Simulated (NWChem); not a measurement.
```tsv
	SMILES	formula	geometry optimised at
A	C[Si](C)(F)F	C2H6F2Si	PBE0/def2-SVP
B	O=C1CCC1	C4H6O	B3LYP/6-31G* (spherical d)
C	OC1CC1	C3H6O	PBE0/def2-SVP
D	C=COC	C3H6O	PBE0/def2-SVP
```

### Question
Rank by dipole moment, lowest first, as NWChem gives it at r2SCAN/def2-SVP. Flexible species stand in one conformer each, which need not be the lowest.

### Answer
C (1.46 D), D (1.81 D), A (2.44 D), B (2.74 D)
